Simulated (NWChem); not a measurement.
**Atomisation of bromotrifluoromethane (CBrF3)**

```xyz
5

F      1.2957    -0.5533     1.0725
C      0.8140     0.0419     0.0000
F      1.2957    -0.5533    -1.0725
F      1.2001     1.3019     0.0000
Br    -1.1145    -0.0574     0.0000
```
Charge 0, spin multiplicity 1.

The numbers come from NWChem runs, not from measurements. Structure: optimised with PBE0/def2-SVP, a minimum by its harmonic frequencies.

Basis set: def2-TZVP. The atomisation energy is electronic alone: no zero-point, thermal, spin-orbit or counterpoise terms. No value is extrapolated to the basis-set limit. Free atoms are single determinants with multiplicities F 2, C 3, Br 2. Correlated methods freeze the same cores in atoms and molecule, 13 orbitals in all.

Costs are rough ratios of processor time within this set of runs, SCF included, with BP86 as 1. Costs are the molecule's.

The Hamiltonian is non-relativistic. B3LYP has NWChem's definition, with VWN1-RPA local correlation. The stability of the SCF solutions was not checked. Open-shell Hartree-Fock references start from PBE0 orbitals; any time given for them includes that run.

| method | atomisation energy (kcal/mol) | relative cost |
|---|---|---|
| PBE0 | 422.4 | under 3 |
| B3LYP | ? | under 3 |
| MP2 | 432.6 | 6 |
| HF | ? | under 3 |
| BLYP | ? | under 3 |
| BP86 | 438.8 | 1 |
| PBE | ? | under 3 |
| BHandHLYP | 381.2 | under 3 |

**Question.** Some entries are withheld; supply them.

**Answer.** 
- B3LYP, atomisation energy (kcal/mol): 410.1
- HF, atomisation energy (kcal/mol): 263.0
- BLYP, atomisation energy (kcal/mol): 418.1
- PBE, atomisation energy (kcal/mol): 445.9
